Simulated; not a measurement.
# Cu3Pt: the cost of one run

Method: DFT PBE, scalar-relativistic, plane waves, PAW.

### 1 Starting point

Symmetry: Pm-3m, No. 221, cubic system. The conventional cell has a = 3.727 Å, b = 3.727 Å, c = 3.727 Å, α = 90.00°, β = 90.00°, γ = 90.00°. Cu (site symmetry 4/mmm) is surrounded by 8 Cu at 2.64 Å and 4 Pt at 2.64 Å. Pt (site symmetry m-3m) has 12 Cu at 2.64 Å as nearest neighbours.

As a file:

```cif
data_structure
_symmetry_space_group_name_H-M 'P 1'
_symmetry_Int_Tables_number 1
_cell_length_a 3.7271
_cell_length_b 3.7271
_cell_length_c 3.7271
_cell_angle_alpha 90.000
_cell_angle_beta 90.000
_cell_angle_gamma 90.000
_cell_volume 51.77
loop_
_atom_site_label
_atom_site_type_symbol
_atom_site_fract_x
_atom_site_fract_y
_atom_site_fract_z
_atom_site_occupancy
Cu1 Cu 0.00000 0.50000 0.50000 1
Cu2 Cu 0.50000 0.00000 0.50000 1
Cu3 Cu 0.50000 0.50000 0.00000 1
Pt1 Pt 0.00000 0.00000 0.00000 1
```

It is the result of an earlier relaxation at this level (volume 12.94 Å³/atom; gap on the mesh: none (metal)).

### 2 Level of theory: HSE06

input.yaml reads:

```yaml
crystal:
  lattice:
    - [3.7270730907, 0.0, 0.0]
    - [0.0, 3.7270730907, 0.0]
    - [0.0, 0.0, 3.7270730907]
  atoms:
    - { symbol: Cu, position: [0.0, 0.5, 0.5] }
    - { symbol: Cu, position: [0.5, 0.0, 0.5] }
    - { symbol: Cu, position: [0.5, 0.5, 0.0] }
    - { symbol: Pt, position: [0.0, 0.0, 0.0] }
basis:
  ecutwfc: 420
kpoints:
  mp_grid: { grid: [8, 8, 8] }
  band_path:
    path:
      - [[0.0, 0.0, 0.0], [0.0, 0.5, 0.0], [0.5, 0.5, 0.0], [0.0, 0.0, 0.0], [0.5, 0.5, 0.5], [0.0, 0.5, 0.0]]
      - [[0.5, 0.5, 0.5], [0.5, 0.5, 0.0]]
    npoints: 4
hamiltonian:
  xc: hse06
scf:
  occupations: { method: gaussian, width: 0.1 }
output:
  forces: true
  stress: true
  eigenvalues: true
  populations: true
  dos: { projected: true, de: 0.02 }
  bader: false
  write_density: true
  write_potential: true
  elf: true
  volumetric_format: npy
```

The run is started by

```console
$ dft run input.yaml --threads 2 --pin off --max-ram 5120MiB --backend cpu --events-out ev --progress --plain --runs-dir out
```

What time and memory should one allow on 2 threads of Arm Neoverse V2, shared host?

About 14 min, with a peak of 4.5 GiB.
